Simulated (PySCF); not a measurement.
# C4H8F2O: a tour of settings

Which settings matter for C4H8F2O (`CO[C@](C)(F)CF`)?

The runs use PySCF 2.14.0, with density-fitted response routines of our own; the level of theory stands in each step. All values are computed, except where a source is named. Atoms are numbered from 0 throughout.

## 1. Starting geometry

15 atoms, charge 0, multiplicity 1; geometry from: GFN2-xTB.

Bonds of the start (Å): C0–O1 1.42, O1–C2 1.38, C2–C3 1.52, C2–F4 1.40, C2–C5 1.54, C5–F6 1.37, C0–H7 1.09, C0–H8 1.09, C0–H9 1.09, C3–H10 1.09, C3–H11 1.09, C3–H12 1.09, C5–H13 1.09, C5–H14 1.09.

## 2. J couplings: BP86/6-31G*

The job: settings as JSON, then the geometry in Å.

```
{"job": {"kind": "j", "xc": "BP86", "basis": "6-31G*"}, "charge": 0, "multiplicity": 1}
C      2.026306    -0.276408     0.126241
O      0.735726    -0.862305     0.197356
C     -0.315209    -0.122858    -0.305665
C     -1.575634    -0.970317    -0.222988
F     -0.057006     0.149626    -1.652632
C     -0.475090     1.237913     0.403395
F     -1.734298     1.740090     0.232217
H      2.719513    -1.076954     0.373938
H      2.236999     0.089259    -0.881142
H      2.138260     0.538903     0.846754
H     -2.399039    -0.446221    -0.699023
H     -1.810915    -1.160361     0.819181
H     -1.396055    -1.913205    -0.731208
H     -0.319733     1.105817     1.478979
H      0.221762     1.975008    -0.007317
```

With the program's defaults for keys left out, this is: BP86/6-31G* indirect spin-spin coupling, non-relativistic, gas phase.

Launch:

```console
$ OMP_NUM_THREADS=1 python probes_run.py task.json out
```

This one command runs all jobs of the session in turn.

The program printed:

```text
coarse grid: 12568 points
cycle   1  E = -431.9911011241  dE =  6.774e-01  |g| = 9.318e-01  |ddm| = 3.439e+00
cycle   2  E = -431.6601412593  dE =  3.310e-01  |g| = 1.667e+00  |ddm| = 2.199e+00
cycle   3  E = -432.1438940824  dE = -4.838e-01  |g| = 1.674e-01  |ddm| = 1.486e+00
cycle   4  E = -432.1500352417  dE = -6.141e-03  |g| = 4.651e-02  |ddm| = 1.806e-01
cycle   5  E = -432.1505396971  dE = -5.045e-04  |g| = 8.744e-03  |ddm| = 4.435e-02
cycle   6  E = -432.1505541457  dE = -1.445e-05  |g| = 3.877e-03  |ddm| = 1.040e-02
cycle   7  E = -432.1505573255  dE = -3.180e-06  |g| = 5.290e-04  |ddm| = 3.818e-03
final grid: 122224 points
cycle   8  E = -432.1090463059  dE = -5.124e-05  |g| = 1.038e-02  |ddm| = 3.035e-02
cycle   9  E = -432.1090019586  dE =  4.435e-05  |g| = 1.812e-02  |ddm| = 2.120e-02
cycle  10  E = -432.1090690248  dE = -6.707e-05  |g| = 1.915e-03  |ddm| = 1.349e-02
cycle  11  E = -432.1090697758  dE = -7.510e-07  |g| = 2.848e-04  |ddm| = 1.957e-03
cycle  12  E = -432.1090697896  dE = -1.379e-08  |g| = 1.346e-04  |ddm| = 3.260e-04
cycle  13  E = -432.1090697926  dE = -3.029e-09  |g| = 2.535e-05  |ddm| = 1.269e-04
cycle  14  E = -432.1090697927  dE = -1.063e-10  |g| = 9.082e-06  |ddm| = 2.670e-05
converged SCF energy = -432.1090697927

Indirect spin-spin couplings (Hz)
  i      j    bonds     total        FC       PSO       DSO        SD
  0 C    1 O    1     17.298    18.511    -1.075    -0.138         -
  0 C    2 C    2     -2.024    -1.935    -0.094     0.005         -
  0 C    3 C    3      3.526     3.560     0.064    -0.098         -
  0 C    4 F    3      6.056     6.372    -0.373     0.039     0.017
  0 C    5 C    3      2.987     2.936     0.006     0.045         -
  0 C    6 F    4      0.384     0.423     0.189    -0.255     0.026
  0 C    7 H    1    146.762   145.830     0.101     0.830         -
  0 C    8 H    1    145.212   144.233     0.064     0.915         -
  0 C    9 H    1    139.651   138.601     0.155     0.895         -
  0 C   10 H    4      1.967     2.123     0.262    -0.417         -
  0 C   11 H    4     -0.238    -0.122     0.202    -0.319         -
  0 C   12 H    4     -0.320    -0.215     0.202    -0.306         -
  0 C   14 H    4      0.261     0.151    -0.132     0.242         -
  1 O    2 C    1     21.549    19.198     2.558    -0.208         -
  1 O    3 C    2    -11.358   -11.484     0.151    -0.025         -
  1 O    4 F    2    -19.580    -6.910    -6.438    -0.026    -6.206
  1 O    5 C    2     -0.826    -1.186     0.389    -0.030         -
  1 O    6 F    3      2.375     2.815     1.091     0.160    -1.691
  1 O    7 H    2    -11.953   -11.263    -0.698     0.009         -
  1 O    8 H    2     -2.042    -1.511    -0.592     0.061         -
  1 O    9 H    2     -2.634    -2.195    -0.506     0.067         -
  1 O   10 H    3     -9.941   -10.121    -0.054     0.234         -
  1 O   11 H    3     -0.439    -0.324    -0.042    -0.073         -
  1 O   12 H    3     -2.001    -1.940     0.045    -0.106         -
  1 O   13 H    3     -0.397    -0.400     0.123    -0.120         -
  1 O   14 H    3      0.021    -0.034     0.009     0.045         -
  2 C    3 C    1     60.612    61.450    -1.168     0.331         -
  2 C    4 F    1   -288.883  -304.954     2.069     1.314    12.689
  2 C    5 C    1     65.403    65.986    -0.966     0.384         -
  2 C    6 F    2     20.323    21.535    -2.211     0.237     0.762
  2 C    7 H    3      6.719     6.942     0.260    -0.482         -
  2 C    8 H    3      3.432     3.458    -0.152     0.125         -
  2 C    9 H    3      0.049     0.158    -0.131     0.022         -
  2 C   10 H    2     -2.702    -2.696    -0.236     0.230         -
  2 C   11 H    2      0.076     0.060    -0.213     0.229         -
  2 C   12 H    2     -4.942    -4.896    -0.242     0.196         -
  2 C   13 H    2      3.480     3.403    -0.201     0.279         -
  2 C   14 H    2     -2.048    -2.101    -0.177     0.230         -
  3 C    4 F    2     21.561    23.872    -2.699     0.059     0.329
  3 C    5 C    2      2.297     2.290    -0.031     0.038         -
  3 C    6 F    3      4.270     5.449    -1.377     0.134     0.065
  3 C    7 H    4     -0.448    -0.351     0.225    -0.322         -
  3 C    8 H    4     -0.400    -0.292     0.223    -0.331         -
  3 C    9 H    4     -0.380    -0.283     0.223    -0.320         -
  3 C   10 H    1    141.746   140.122     0.697     0.927         -
  3 C   11 H    1    135.399   133.675     0.819     0.905         -
  3 C   12 H    1    141.234   139.601     0.736     0.897         -
  3 C   13 H    3      0.076     0.047     0.076    -0.046         -
  3 C   14 H    3      2.491     2.636     0.290    -0.434         -
  4 F    5 C    2     33.991    34.094    -1.141     0.187     0.851
  4 F    6 F    3    -12.618    -0.165    -8.900    -0.167    -3.386
  4 F    7 H    4      0.406     1.190     0.622    -1.220    -0.186
  4 F    8 H    4      1.784     0.912    -0.508     1.562    -0.181
  4 F    9 H    4      1.859     1.838     1.126    -0.747    -0.358
  4 F   10 H    3      2.984     2.927     0.177     0.308    -0.428
  4 F   11 H    3     29.215    31.382    -0.173    -1.879    -0.116
  4 F   12 H    3      4.129     4.600    -0.221     0.131    -0.382
  4 F   13 H    3     22.828    24.032     0.628    -1.766    -0.067
  4 F   14 H    3      9.513     9.276    -0.103     0.829    -0.489
  5 C    6 F    1   -226.026  -265.653    23.389     0.942    15.295
  5 C    7 H    4     -0.429    -0.352     0.202    -0.279         -
  5 C    8 H    4      0.374     0.329    -0.022     0.067         -
  5 C   10 H    3      0.439     0.440    -0.037     0.036         -
  5 C   11 H    3      0.638     0.613    -0.112     0.137         -
  5 C   12 H    3      3.160     3.299     0.259    -0.398         -
  5 C   13 H    1    150.659   149.869    -0.487     1.277         -
  5 C   14 H    1    153.830   153.073    -0.539     1.296         -
  6 F    7 H    5     -0.770    -0.160     0.632    -1.284     0.042
  6 F    8 H    5     -0.349     0.060     0.482    -0.888    -0.002
  6 F    9 H    5     -1.155    -0.548    -0.054    -0.632     0.079
  6 F   10 H    4      6.126     6.612    -1.832     1.384    -0.037
  6 F   12 H    4      8.540     9.070     0.807    -1.305    -0.032
  6 F   13 H    2     45.555    40.691     8.635    -0.750    -3.020
  6 F   14 H    2     45.009    40.208     8.542    -0.685    -3.056
  7 H    8 H    2    -13.677   -12.519     1.109    -2.266         -
  7 H    9 H    2    -12.606   -11.440     1.171    -2.337         -
  7 H   10 H    5     -0.503     0.064     0.938    -1.505         -
  7 H   11 H    5     -0.341     0.030     0.594    -0.964         -
  7 H   12 H    5     -0.302    -0.010     0.453    -0.744         -
  7 H   13 H    5     -0.396    -0.027     0.480    -0.848         -
  8 H    9 H    2     -9.811    -8.764     1.033    -2.081         -
  8 H   10 H    5     -0.672    -0.185     0.825    -1.311         -
  8 H   11 H    5     -0.448     0.112     0.928    -1.488         -
  8 H   12 H    5     -0.324     0.024     0.515    -0.863         -
  8 H   13 H    5     -0.423    -0.035     0.456    -0.844         -
  8 H   14 H    5      0.411     0.035    -0.843     1.219         -
  9 H   10 H    5     -0.692    -0.182     0.852    -1.362         -
  9 H   11 H    5     -0.230     0.075     0.441    -0.746         -
  9 H   12 H    5     -0.396     0.144     0.909    -1.449         -
  9 H   13 H    5      0.456    -0.180    -1.214     1.850         -
  9 H   14 H    5      1.005     0.329    -1.290     1.965         -
 10 H   11 H    2    -14.767   -13.830     1.158    -2.095         -
 10 H   12 H    2    -14.251   -13.299     1.166    -2.118         -
 10 H   13 H    4     -0.342     0.153     0.597    -1.091         -
 10 H   14 H    4     -0.896    -0.301     0.829    -1.423         -
 11 H   12 H    2    -14.834   -13.888     1.210    -2.156         -
 11 H   13 H    4      0.571     0.265    -0.783     1.089         -
 11 H   14 H    4     -0.360     0.347     1.035    -1.741         -
 12 H   13 H    4     -0.879    -0.282     0.927    -1.525         -
 12 H   14 H    4      0.779     1.513     1.204    -1.937         -
 13 H   14 H    2     -9.693    -8.823     0.775    -1.646         -
```

Run time: 29 s. Hardware: 1 thread of Arm Neoverse N1, shared host.

The basis is not made for couplings: without tight functions at the nuclei these values are rough.

Beyond four bonds or across contacts, the largest of 1 Hz or more: F6–H9 -1.2 Hz, H9–H14 1.0 Hz.

Couplings of 1 Hz or more over one to four bonds, nine at most for each number, with means over like pairs (isotopes 13C, 19F, 1H, 17O):

| pair | bonds | J (Hz) | Fermi contact (Hz) | dihedral (°) |
| --- | --- | --- | --- | --- |
| C2–F4 | 1 | -288.9 | -305.0 | – |
| C5–F6 | 1 | -226.0 | -265.7 | – |
| C5–H14 | 1 | 153.8 | 153.1 | – |
| C5–H13 | 1 | 150.7 | 149.9 | – |
| C0–H7 | 1 | 143.9 | 142.9 | – |
| C3–H10 | 1 | 139.5 | 137.8 | – |
| C2–C5 | 1 | 65.4 | 66.0 | – |
| C2–C3 | 1 | 60.6 | 61.5 | – |
| O1–C2 | 1 | 21.5 | 19.2 | – |
| F6–H13 | 2 | 45.6 | 40.7 | – |
| F6–H14 | 2 | 45.0 | 40.2 | – |
| F4–C5 | 2 | 34.0 | 34.1 | – |
| C3–F4 | 2 | 21.6 | 23.9 | – |
| C2–F6 | 2 | 20.3 | 21.5 | – |
| O1–F4 | 2 | -19.6 | -6.9 | – |
| H10–H11 | 2 | -14.6 | -13.7 | – |
| H7–H8 | 2 | -12.0 | -10.9 | – |
| O1–C3 | 2 | -11.4 | -11.5 | – |
| F4–H13 | 3 | 22.8 | 24.0 | -160 |
| F4–F6 | 3 | -12.6 | -0.2 | 82 |
| F4–H10 | 3 | 12.1 | 13.0 | – |
| F4–H14 | 3 | 9.5 | 9.3 | -37 |
| C0–F4 | 3 | 6.1 | 6.4 | 59 |
| C3–F6 | 3 | 4.3 | 5.4 | -37 |
| O1–H10 | 3 | -4.1 | -4.1 | – |
| C0–C3 | 3 | 3.5 | 3.6 | 176 |
| C2–H7 | 3 | 3.4 | 3.5 | – |
| F6–H10 | 4 | 4.9 | 5.2 | – |
| F4–H7 | 4 | 1.3 | 1.3 | – |

Means hide unlike values in this fixed geometry: F4–H10 from 3.0 to 29.2 Hz; O1–H10 from -9.9 to -0.4 Hz; C2–H7 from 0.0 to 6.7 Hz. They hold only if the pairs exchange fast.

The spin-dipole term was solved for some atoms only; pairs without it lack that part.

The response was solved for the nuclei of C, F, H alone, so couplings that need other nuclei can be missing.

Quadrupole couplings from the field gradients of the same density:

| atom | isotope | eQq/h (MHz) | η |
| --- | --- | --- | --- |
| O1 | 17O | -10.6 | 0.90 |

## 3. Nuclear shieldings: HCTH407/pcSseg-1 in water

The job, as its differences from that of step 2:

```diff
@@ -1,2 +1,2 @@
-{"job": {"kind": "j", "xc": "BP86", "basis": "6-31G*"}, "charge": 0, "multiplicity": 1}
+{"job": {"kind": "nmr", "xc": "HCTH407", "basis": "pcSseg-1", "solvent": "water", "pop": false}, "charge": 0, "multiplicity": 1}
 C      2.026306    -0.276408     0.126241
```

Level: GIAO HCTH407/pcSseg-1 NMR shielding, non-relativistic, IEF-PCM water.

The program printed:

```text
coarse grid: 12568 points
cycle   1  E = -431.8110792463  dE =  6.400e-01  |g| = 9.730e-01  |ddm| = 3.216e+00
cycle   2  E = -431.5059020014  dE =  3.052e-01  |g| = 1.673e+00  |ddm| = 1.841e+00
cycle   3  E = -431.9655517061  dE = -4.596e-01  |g| = 1.534e-01  |ddm| = 1.259e+00
cycle   4  E = -431.9705043882  dE = -4.953e-03  |g| = 5.072e-02  |ddm| = 1.453e-01
cycle   5  E = -431.9710868519  dE = -5.825e-04  |g| = 8.468e-03  |ddm| = 4.011e-02
cycle   6  E = -431.9710983262  dE = -1.147e-05  |g| = 4.513e-03  |ddm| = 9.288e-03
cycle   7  E = -431.9711023973  dE = -4.071e-06  |g| = 9.751e-04  |ddm| = 3.770e-03
final grid: 122224 points
cycle   8  E = -432.0316128803  dE = -1.370e-04  |g| = 1.478e-02  |ddm| = 4.984e-02
cycle   9  E = -432.0315415416  dE =  7.134e-05  |g| = 2.563e-02  |ddm| = 2.531e-02
cycle  10  E = -432.0316463169  dE = -1.048e-04  |g| = 2.746e-03  |ddm| = 1.745e-02
cycle  11  E = -432.0316478696  dE = -1.553e-06  |g| = 3.511e-04  |ddm| = 2.334e-03
cycle  12  E = -432.0316478891  dE = -1.953e-08  |g| = 1.503e-04  |ddm| = 3.170e-04
cycle  13  E = -432.0316478929  dE = -3.735e-09  |g| = 3.693e-05  |ddm| = 1.249e-04
cycle  14  E = -432.0316478931  dE = -2.129e-10  |g| = 8.640e-06  |ddm| = 2.691e-05
converged SCF energy = -432.0316478931

GIAO shielding tensors (ppm)
atom      isotropic    diamagn.    paramagn.     s11        s22        s33       span
  0 C      131.037     244.910    -113.873    101.554    108.536    183.021     81.467
  1 O      240.493     398.637    -158.144    171.187    252.425    297.867    126.681
  2 C       62.131     244.219    -182.088     45.527     57.094     83.773     38.245
  3 C      160.831     248.190     -87.359    145.830    152.134    184.528     38.698
  4 F      315.084     478.440    -163.356    244.188    325.086    375.978    131.789
  5 C       91.063     245.744    -154.681     66.206     77.464    129.519     63.313
  6 F      429.048     471.626     -42.578    399.200    419.313    468.629     69.429
  7 H       27.969      28.520      -0.551     23.932     25.854     34.121     10.189
  8 H       27.567      29.802      -2.236     23.473     25.953     33.274      9.801
  9 H       28.014      29.777      -1.763     23.414     26.427     34.200     10.786
 10 H       29.719      29.434       0.285     25.698     28.842     34.616      8.917
 11 H       30.197      29.903       0.294     26.937     27.705     35.948      9.011
 12 H       30.181      29.580       0.601     27.028     28.456     35.059      8.031
 13 H       26.543      30.288      -3.746     22.108     28.006     29.513      7.405
 14 H       26.143      29.915      -3.772     21.690     27.258     29.481      7.791
```

Wall time 24 s (1 thread of Arm Neoverse N1, shared host); peak memory 0.69 GiB.

Shifts follow as δ = σ(reference) − σ, with reference shieldings (ppm) from runs at the same level and on the same kind of geometry: 1H TMS 31.65, 13C TMS 184.5. The references are single molecules in the same continuum. Atoms listed in one row are averaged.

| atoms | environment | σ (ppm) | δ (ppm) |
| --- | --- | --- | --- |
| C2 | fully substituted sp3 carbon bonded to F and O | 62.1 | 122.4 |
| C5 | sp3 CH2 bonded to F | 91.1 | 93.5 |
| C0 | methyl carbon bonded to O | 131.0 | 53.5 |
| C3 | methyl carbon | 160.8 | 23.7 |
| H14 | hydrogen on an sp3 CH2 bonded to F | 26.14 | 5.51 |
| H13 | hydrogen on an sp3 CH2 bonded to F | 26.54 | 5.11 |
| H7, H8, H9 | hydrogen on a methyl carbon bonded to O | 27.85 | 3.80 |
| H10, H11, H12 | hydrogen on a methyl carbon | 30.03 | 1.62 |
| O1 | ether oxygen | 240.5 | – |
| F4 | fluorine on an sp3 carbon | 315.1 | – |
| F6 | fluorine on an sp3 carbon | 429.0 | – |

(Part 1 of 2 ends here.)
